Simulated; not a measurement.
# B: a trial structure relaxed, part 2 of 2

Aim: relax B from this start, beta-tungsten (A15) type (Pm-3n, No. 223), and see where it ends.

DFT r2SCAN, scalar-relativistic, plane waves, PAW. The steps go on from the part before.

## 4. Coarse relaxation (candidate A)

input.yaml reads:

```yaml
crystal:
  lattice:
    - [3.6529980978, 0.0, 0.0]
    - [0.0, 3.6529980978, 0.0]
    - [0.0, 0.0, 3.6529980978]
  atoms:
    - { symbol: B, position: [0.5, 0.5, 0.5] }
    - { symbol: B, position: [0.0, 0.0, 0.0] }
    - { symbol: B, position: [0.25, 0.0, 0.5] }
    - { symbol: B, position: [0.5, 0.25, 0.0] }
    - { symbol: B, position: [0.5, 0.75, 0.0] }
    - { symbol: B, position: [0.75, 0.0, 0.5] }
    - { symbol: B, position: [0.0, 0.5, 0.75] }
    - { symbol: B, position: [0.0, 0.5, 0.25] }
basis:
  ecutwfc: 500
kpoints:
  mp_grid: { grid: [6, 6, 6] }
hamiltonian:
  xc: r2scan
scf:
  occupations: { method: gaussian, width: 0.1 }
  lower_state_search: "off"
output:
  forces: true
  stress: true
  eigenvalues: true
relax:
  adjacent_minimum: "off"
  f_tol: 0.04
  max_steps: 70
  cell: { stress_tol: 0.4 }
```

The program printed, shortened:

```text
Warning: RAYON_NUM_THREADS=1 ignored (pool sized by the plan → 1); use --threads N
[...]
Pseudopotentials: kind: paw
Pseudopotential: B, paw, valence charge 3, recommended cutoff 500 eV (meta_gga), B.paw
Functional definition: r2SCAN
[...]
Crystal: 8 atoms, lattice volume = 48.747 Å³
Basis set: ecut = 500 eV, 1237 PW (Γ), exchange–correlation on 108×108×108 points (64 copies of the dense FFT grid, shifted against one another)
Bands: 20, of which v1, the nominal top of the filled ones, is band 12 counted from 1 (11 counted from 0)
Symmetry: 48 space group operations
Space group: Pm-3n (ITA 223), of the structure as read, at distance tolerance 3.7e-5 Å
k-points: 20 of 216
[...]
SCF iter   1: F=-1239.124696 eV  HF=-1239.036249 eV  |F-HF|=8.84e-2  |Δ(HF+E_count)|=         —  Δρ=9.87e-3  dr2=3.78e-2  dr2_τ=5.96e-1  ethr=1.77e-3  ⟨swp⟩=4.7  Hψ=1999  notcnv=0  defer=8
[...]
--- Relaxed structure (1 steps of the walk, 1 accepted, 1 SCFs on fresh bases) ---
  F+E_penalty+E_count = -1239.14023835 eV   max|allowed force component| = 2.391e-16 eV/Å   (the final SCF, on the basis selected at the relaxed cell)
  cell:  # Å, volume = 48.7470 Å³
    - [3.6529980978, 0.0, 0.0]
    - [0.0, 3.6529980978, 0.0]
    - [0.0, 0.0, 3.6529980978]
  atoms:
    - { symbol: B, position: [0.49999999999999994, 0.49999999999999994, 0.49999999999999994] }
    - { symbol: B, position: [0.0, 0.0, 0.0] }
    - { symbol: B, position: [0.24999999999999997, 0.0, 0.49999999999999994] }
    - { symbol: B, position: [0.49999999999999994, 0.24999999999999997, 0.0] }
    - { symbol: B, position: [0.49999999999999994, 0.75, 0.0] }
    - { symbol: B, position: [0.75, 0.0, 0.49999999999999994] }
    - { symbol: B, position: [0.0, 0.49999999999999994, 0.75] }
    - { symbol: B, position: [0.0, 0.49999999999999994, 0.24999999999999997] }
```

Run time: 3.9 s. Hardware: 1 thread of an x86-64 CPU, shared host; peak memory 0.56 GiB.

Step by step:

| step | E - E(step 1) (eV/cell) | largest force component (eV/Å) | pressure (GPa) | volume (Å³) |
| --- | --- | --- | --- | --- |
| 1 | 0.0000 | 0.0000 | 0.01 | 48.75 |
| 2 | 0.0000 | 0.0000 | 0.00 | 48.75 |

Step 1 is the start. Step 2 repeats the geometry before it on a plane-wave basis chosen anew for that cell, so its energy need not be comparable with the rows above.

|  | before | after | change |
| --- | --- | --- | --- |
| a (Å) | 3.653 | 3.653 | 0.0 % |
| b (Å) | 3.653 | 3.653 | 0.0 % |
| c (Å) | 3.653 | 3.653 | 0.0 % |
| volume (Å³/atom) | 6.09 | 6.09 | 0.0 % |
| shortest distance (Å) | 1.826 | 1.826 | 0.0 % |
| space group (0.01 Å) | Pm-3n | Pm-3n | same |

Forces and stress were held to the start's 48 operations: a distortion of lower symmetry was not tested.

## 5. Full relaxation (candidate A)

input.yaml: that of step 4 with these lines changed.

```diff
@@ -17,3 +17,3 @@
 kpoints:
-  mp_grid: { grid: [6, 6, 6] }
+  mp_grid: { grid: [10, 10, 10] }
 hamiltonian:
@@ -22,3 +22,2 @@
   occupations: { method: gaussian, width: 0.1 }
-  lower_state_search: "off"
 output:
@@ -29,4 +28,4 @@
   adjacent_minimum: "off"
-  f_tol: 0.04
-  max_steps: 70
-  cell: { stress_tol: 0.4 }
+  f_tol: 0.01
+  max_steps: 80
+  cell: { stress_tol: 0.05 }
```

The program printed:

```text
Warning: RAYON_NUM_THREADS=1 ignored (pool sized by the plan → 1); use --threads N
[... 9 set-up lines as earlier in the session ...]
Crystal: 8 atoms, lattice volume = 48.747 Å³
Basis set: ecut = 500 eV, 1237 PW (Γ), exchange–correlation on 108×108×108 points (64 copies of the dense FFT grid, shifted against one another)
Bands: 20, of which v1, the nominal top of the filled ones, is band 12 counted from 1 (11 counted from 0)
[... 2 set-up lines as earlier in the session ...]
k-points: 56 of 1000
[... 7 set-up lines as earlier in the session ...]
SCF iter   1: F=—  HF=-1239.121263 eV  |F-HF|=—  |Δ(HF+E_count)|=         —  Δρ=9.36e-3  dr2=3.23e-2  dr2_τ=6.05e-1  ethr=1.77e-3  ⟨swp⟩=4.6  Hψ=5341  notcnv=0  defer=27
preconditioner: auto → none  [metal: Δε(μ)=0.050 eV  Ē_g=12.430 eV  σ=0.100 eV  W_gap=0.27  n_scr=6 (ndim 8)  ℏωp=26.1 eV  f_vac=0.000  D(μ)=1.37/eV (n_scr^D=6)  sad-step TF]
SCF iter   2: F=—  HF=-1239.233264 eV  |F-HF|=—  |Δ(HF+E_count)|=   1.12e-1  Δρ=7.41e-3  dr2=1.77e-2  dr2_τ=1.70e-4  ethr=1.35e-4  ⟨swp⟩=2.0  Hψ=2535  notcnv=0  defer=153
SCF iter   3: F=—  HF=-1239.232100 eV  |F-HF|=—  |Δ(HF+E_count)|=   1.16e-3  Δρ=1.51e-3  dr2=1.44e-3  dr2_τ=1.04e-4  ethr=7.39e-5  ⟨swp⟩=1.0  Hψ=967  notcnv=0  defer=153
SCF iter   4: F=—  HF=-1239.231686 eV  |F-HF|=—  |Δ(HF+E_count)|=   4.14e-4  Δρ=1.12e-3  dr2=3.62e-4  dr2_τ=1.47e-5  ethr=6.01e-6  ⟨swp⟩=2.1  Hψ=1579  notcnv=0  defer=153
SCF iter   5: F=—  HF=-1239.231681 eV  |F-HF|=—  |Δ(HF+E_count)|=   4.87e-6  Δρ=1.42e-4  dr2=5.52e-6  dr2_τ=9.52e-8  ethr=1.51e-6  ⟨swp⟩=1.0  Hψ=967  notcnv=0  defer=153
SCF iter   6: F=—  HF=-1239.231682 eV  |F-HF|=—  |Δ(HF+E_count)|=   8.56e-7  Δρ=1.63e-5  dr2=7.59e-8  dr2_τ=1.00e-9  ethr=4.17e-10  ⟨swp⟩=8.4  Hψ=5641  notcnv=0
SCF iter   7: F=-1239.231682 eV  HF=-1239.231682 eV  |F-HF|=1.80e-10  |Δ(HF+E_count)|=   5.14e-9  Δρ=4.44e-6  dr2=5.87e-9  dr2_τ=5.12e-11  ethr=3.16e-10  ⟨swp⟩=2.3  Hψ=2999  notcnv=0
SCF 1 converged in 7 iterations: F = -1239.231682 eV  dr2 = 5.87e-9
relax step   1: F+E_penalty+E_count = -1239.23168198 eV  Δ(F+E_penalty+E_count) = +0.000e0 eV  max|allowed force component| = 1.541e-16 eV/Å  Δτ_max = 0.0000 Å  P = -1.668 GPa  Ω = 48.747 Å³  (7 SCF iters, dr2 threshold 1.00e-7 eV, accepted)
Crystal: 8 atoms, lattice volume = 48.586 Å³
[... 2 set-up lines as earlier in the session ...]
iter 1 solved again at ethr=3.99e-8 eV; its pass at ethr=3.10e-3 eV (dr2=9.58e-6 eV) is discarded
SCF iter   1: F=—  HF=-1239.232953 eV  |F-HF|=—  |Δ(HF+E_count)|=         —  Δρ=1.91e-4  dr2=1.05e-5  dr2_τ=7.20e-5  ethr=3.99e-8  ⟨swp⟩=2.1  Hψ=6336  notcnv=0
preconditioner: auto → none  [metal: Δε(μ)=0.039 eV  Ē_g=12.495 eV  σ=0.100 eV  W_gap=0.22  n_scr=6 (ndim 8)  ℏωp=26.1 eV  f_vac=0.000  D(μ)=1.25/eV (n_scr^D=6)]
SCF iter   2: F=—  HF=-1239.232974 eV  |F-HF|=—  |Δ(HF+E_count)|=   2.10e-5  Δρ=7.88e-5  dr2=1.65e-6  dr2_τ=6.60e-8  ethr=3.99e-8  ⟨swp⟩=2.0  Hψ=1780  notcnv=0
SCF iter   3: F=-1239.232974 eV  HF=-1239.232974 eV  |F-HF|=5.24e-9  |Δ(HF+E_count)|=   3.44e-7  Δρ=1.05e-5  dr2=2.41e-8  dr2_τ=6.94e-9  ethr=3.33e-9  ⟨swp⟩=5.2  Hψ=4811  notcnv=0
SCF 2 converged in 3 iterations: F = -1239.232974 eV  dr2 = 2.41e-8
relax step   2: F+E_penalty+E_count = -1239.23297390 eV  Δ(F+E_penalty+E_count) = -1.292e-3 eV  max|allowed force component| = 3.683e-16 eV/Å  Δτ_max = 0.0000 Å  P = -0.842 GPa  Ω = 48.586 Å³  energy of the carried Pulay correction = +3.210e-5 eV  (3 SCF iters, dr2 threshold 8.00e-7 eV, accepted)
Crystal: 8 atoms, lattice volume = 48.424 Å³
iter 1 solved again at ethr=4.55e-8 eV; its pass at ethr=3.10e-3 eV (dr2=1.09e-5 eV) is discarded
SCF iter   1: F=—  HF=-1239.233411 eV  |F-HF|=—  |Δ(HF+E_count)|=         —  Δρ=2.05e-4  dr2=1.20e-5  dr2_τ=7.54e-5  ethr=4.55e-8  ⟨swp⟩=2.1  Hψ=6343  notcnv=0
preconditioner: auto → none  [metal: Δε(μ)=0.036 eV  Ē_g=12.528 eV  σ=0.100 eV  W_gap=0.20  n_scr=6 (ndim 8)  ℏωp=26.1 eV  f_vac=0.000  D(μ)=1.23/eV (n_scr^D=6)]
SCF iter   2: F=—  HF=-1239.233430 eV  |F-HF|=—  |Δ(HF+E_count)|=   1.98e-5  Δρ=8.45e-5  dr2=1.86e-6  dr2_τ=7.74e-8  ethr=4.55e-8  ⟨swp⟩=2.0  Hψ=1778  notcnv=0
SCF iter   3: F=-1239.233430 eV  HF=-1239.233430 eV  |F-HF|=6.40e-9  |Δ(HF+E_count)|=   3.63e-7  Δρ=1.15e-5  dr2=2.90e-8  dr2_τ=7.48e-9  ethr=3.33e-9  ⟨swp⟩=5.2  Hψ=4856  notcnv=0
SCF 3 converged in 3 iterations: F = -1239.233430 eV  dr2 = 2.90e-8
relax step   3: F+E_penalty+E_count = -1239.23342996 eV  Δ(F+E_penalty+E_count) = -4.561e-4 eV  max|allowed force component| = 2.458e-16 eV/Å  Δτ_max = 0.0000 Å  P = +0.009 GPa  Ω = 48.424 Å³  energy of the carried Pulay correction = +6.466e-5 eV  (3 SCF iters, dr2 threshold 8.00e-7 eV, accepted)
[... 1 set-up line as earlier in the session ...]
iter 1 solved again at ethr=8.48e-9 eV; its pass at ethr=3.10e-3 eV (dr2=2.04e-6 eV) is discarded
SCF iter   1: F=—  HF=-1239.233362 eV  |F-HF|=—  |Δ(HF+E_count)|=         —  Δρ=1.42e-5  dr2=3.22e-8  dr2_τ=9.51e-9  ethr=8.48e-9  ⟨swp⟩=3.2  Hψ=8487  notcnv=0
SCF iter   2: F=—  HF=-1239.233362 eV  |F-HF|=—  |Δ(HF+E_count)|=   1.45e-8  Δρ=7.23e-6  dr2=7.74e-9  dr2_τ=1.48e-9  ethr=1.34e-10  ⟨swp⟩=1.8  Hψ=1291  notcnv=0
SCF iter   3: F=—  HF=-1239.233362 eV  |F-HF|=—  |Δ(HF+E_count)|=   8.22e-9  Δρ=1.05e-6  dr2=6.59e-10  dr2_τ=5.05e-11  ethr=3.23e-11  ⟨swp⟩=2.6  Hψ=1814  notcnv=0
SCF iter   4: F=-1239.233362 eV  HF=-1239.233362 eV  |F-HF|=4.32e-12  |Δ(HF+E_count)|=  1.80e-10  Δρ=1.58e-7  dr2=4.64e-12  dr2_τ=1.53e-13  ethr=1.00e-12  ⟨swp⟩=3.7  Hψ=4919  notcnv=0
SCF 4 converged in 4 iterations: F = -1239.233362 eV  dr2 = 4.64e-12
relax step   4: F+E_penalty+E_count = -1239.23336176 eV  Δ(F+E_penalty+E_count) = +6.820e-5 eV  max|allowed force component| = 1.902e-16 eV/Å  Δτ_max = 0.0000 Å  P = +0.006 GPa  Ω = 48.424 Å³  stress off target by 6.43e-3 GPa  SCF on the basis re-selected at this cell (its energy is not comparable with the rows above)  (4 SCF iters)
basis re-selected at this cell: Δ(F+E_penalty+E_count) = +6.820e-5 eV, ΔP = -0.002 GPa vs the last step (what re-selecting the basis moved, of the pressure what is left beyond the Pulay correction that the steps carried, after the strain that the cell walked since its last selection, with what the two solves' SCF thresholds leave and, on support functions, any second-order correction that the steps lacked; it is no measure of the basis error at this ecutwfc). This SCF's stress stands 6.43e-3 GPa from its target on what of the cell is left free (relax.cell.stress_tol is 5.00e-2 GPa) and its largest allowed force component is 1.90e-16 eV/Å (relax.f_tol is 1.00e-2 eV/Å): within both
SCF converged after 4 iterations
Free energy (F): -1239.233362 eV
Harris-Foulkes:  -1239.233362 eV  (|F-HF|=4.32e-12)
Internal energy: -1239.227195 eV  (E = F + TS)
E sigma→0 (E₀):  -1239.230278 eV
Entropy (-TS):   -0.006167 eV (-0.771 meV/atom)
Fermi energy:    14.178720 eV
--- Per-component energies (eV) ---
  E_band       = 136.131250
  E_kinetic    = 381.214766
  E_local      = -4.486959  (includes V_loc(G=0)·N_el)
  E_nonlocal   = 90.433158
  E_hartree    = 2.755878
  E_xc         = -251.048747
  E_vxc        = -333.294292  (∫ρ·V_xc dr)
  E_paw        = -638.256072  (= ΣΔE_a)
  E_vpaw       = -20.468709  (= ΣTr[D̂ρ^β])
  E_aug_tail   = -0.000009  (compensation charges beyond the density's cutoff)
  E_vtau       = 17.221532  (kinetic-family band-sum trace: ∫τ·v_τ [+ j·A + Jᵃ·Aᵃ] dr)
  E_ewald      = -819.691674
  E_core_change = -0.147536  (= ΣΔE_core)
  E_smearing   = -0.006167  (= −TS)
  E_closure    = 0.000000  (closes the sum)
  Σ components = -1239.233362   (vs F -1239.233362, Δ=0.00e0)
--- Forces (eV/Å), atoms counted from 1 ---
  atom   1  B      0.00000000    -0.00000000     0.00000000
  atom   2  B     -0.00000000    -0.00000000    -0.00000000
  atom   3  B      0.00000000     0.00000000     0.00000000
  atom   4  B      0.00000000     0.00000000    -0.00000000
  atom   5  B      0.00000000    -0.00000000     0.00000000
  atom   6  B     -0.00000000    -0.00000000    -0.00000000
  atom   7  B      0.00000000    -0.00000000    -0.00000000
  atom   8  B     -0.00000000     0.00000000     0.00000000
  max |Σ_I F_I| component: 5.55e-17 eV/Å
--- Stress (GPa, compression-positive) ---
        0.006426      -0.000000       0.000000
       -0.000000       0.006426       0.000000
        0.000000       0.000000       0.006426
  P = ⅓ Tr σ = 0.0064 GPa (0.064 kbar)
--- Band table (eV; the first three rows and the last of 56) ---
  k-point 0: bands = ["-6.0431", "3.0198", "3.0198", "3.0198", "3.8976", "3.8976", "3.9761", "11.5373", "11.5373", "11.5373", "11.8115", "11.8115", "13.9605", "13.9605", "13.9605", "16.5296", "16.5296", "16.5296", "18.5530", "19.6680"]
  k-point 1: bands = ["-5.9461", "1.6701", "3.1184", "3.1184", "3.9636", "4.0078", "5.3606", "10.5606", "10.8335", "10.8335", "11.4869", "12.7294", "14.0666", "14.2599", "14.2599", "17.0513", "17.1039", "17.1039", "18.7927", "19.4887"]
  k-point 2: bands = ["-5.6552", "0.0979", "3.4109", "3.4109", "4.1528", "4.1810", "7.0352", "9.5042", "9.5295", "9.5295", "10.9992", "13.6112", "14.3836", "14.6390", "14.6390", "18.1003", "18.4294", "18.4294", "19.2483", "19.4842"]
  k-point 55: bands = ["1.1388", "1.1388", "1.1388", "1.1388", "1.1388", "1.1388", "1.2606", "1.2606", "19.1747", "19.1747", "19.1747", "19.1747", "19.1747", "19.1747", "19.4663", "19.4663", "19.4663", "19.4663", "20.5123", "20.5123"]
--- Relaxed structure (3 steps of the walk, 3 accepted, 1 SCFs on fresh bases) ---
  F+E_penalty+E_count = -1239.23336176 eV   max|allowed force component| = 1.902e-16 eV/Å   (the final SCF, on the basis selected at the relaxed cell)
  cell:  # Å, volume = 48.4239 Å³
    - [3.6449071717507677, -1.0271626370065257e-33, 6.419766481290786e-35]
    - [0.0, 3.6449071717507677, 6.419766481290786e-35]
    - [0.0, 6.419766481290786e-35, 3.6449071717507677]
  atoms:
    - { symbol: B, position: [0.5, 0.5, 0.5] }
    - { symbol: B, position: [1.397679493106354e-34, -1.932449790321407e-35, -5.766457633641146e-36] }
    - { symbol: B, position: [0.25, 1.4103794295613968e-34, 0.5] }
    - { symbol: B, position: [0.5, 0.25, -7.96320339883777e-36] }
    - { symbol: B, position: [0.5, 0.7500000000000001, -2.773391528560741e-35] }
    - { symbol: B, position: [0.7500000000000001, 3.559414622670159e-35, 0.5] }
    - { symbol: B, position: [-1.2384154251295983e-34, 0.5, 0.7500000000000001] }
    - { symbol: B, position: [-9.308710180020706e-35, 0.5, 0.25] }
```

It took 14 s on 1 thread of an x86-64 CPU, shared host; peak memory 0.59 GiB.

The steps of the relaxation:

```
step  E - E(step 1) (eV/cell)  largest force component (eV/Å)  pressure (GPa)  volume (Å³)
   1                   0.0000                          0.0000           -1.67        48.75
   2                  -0.0013                          0.0000           -0.84        48.59
   3                  -0.0017                          0.0000            0.01        48.42
   4                  -0.0017                          0.0000            0.01        48.42
```

Step 1 is the start. Step 4 repeats the geometry before it on a plane-wave basis chosen anew for that cell, so its energy need not be comparable with the rows above.

|  | before | after | change |
| --- | --- | --- | --- |
| a (Å) | 3.653 | 3.645 | -0.2 % |
| b (Å) | 3.653 | 3.645 | -0.2 % |
| c (Å) | 3.653 | 3.645 | -0.2 % |
| volume (Å³/atom) | 6.09 | 6.05 | -0.7 % |
| shortest distance (Å) | 1.826 | 1.822 | -0.2 % |
| space group (0.01 Å) | Pm-3n | Pm-3n | same |

The run keeps the 48 symmetry operations of the start, so it could not have lowered the symmetry.

## 6. Results

What follows sums up all 2 parts.

Rows marked E are candidates relaxed earlier by the same steps.

| candidate | start | space group at the end | atoms | volume (Å³/atom) | energy above the lowest (meV/atom) | gap on the mesh (eV) |
| --- | --- | --- | --- | --- | --- | --- |
| E1 | alpha-gallium type (Cmce, No. 64) | Cmce | 4 | 6.38 | 0.0 | 0.00 |
| E2 | lonsdaleite type (P6_3/mmc, No. 194) | P6/mmm | 2 | 7.61 | 487.9 | 0.00 |
| A | beta-tungsten (A15) type (Pm-3n, No. 223) | Pm-3n | 8 | 6.05 | 1345.1 | 0.00 |

E1 (Cmce) is lowest, 488 meV/atom under E2. The ranking holds among these candidates alone.
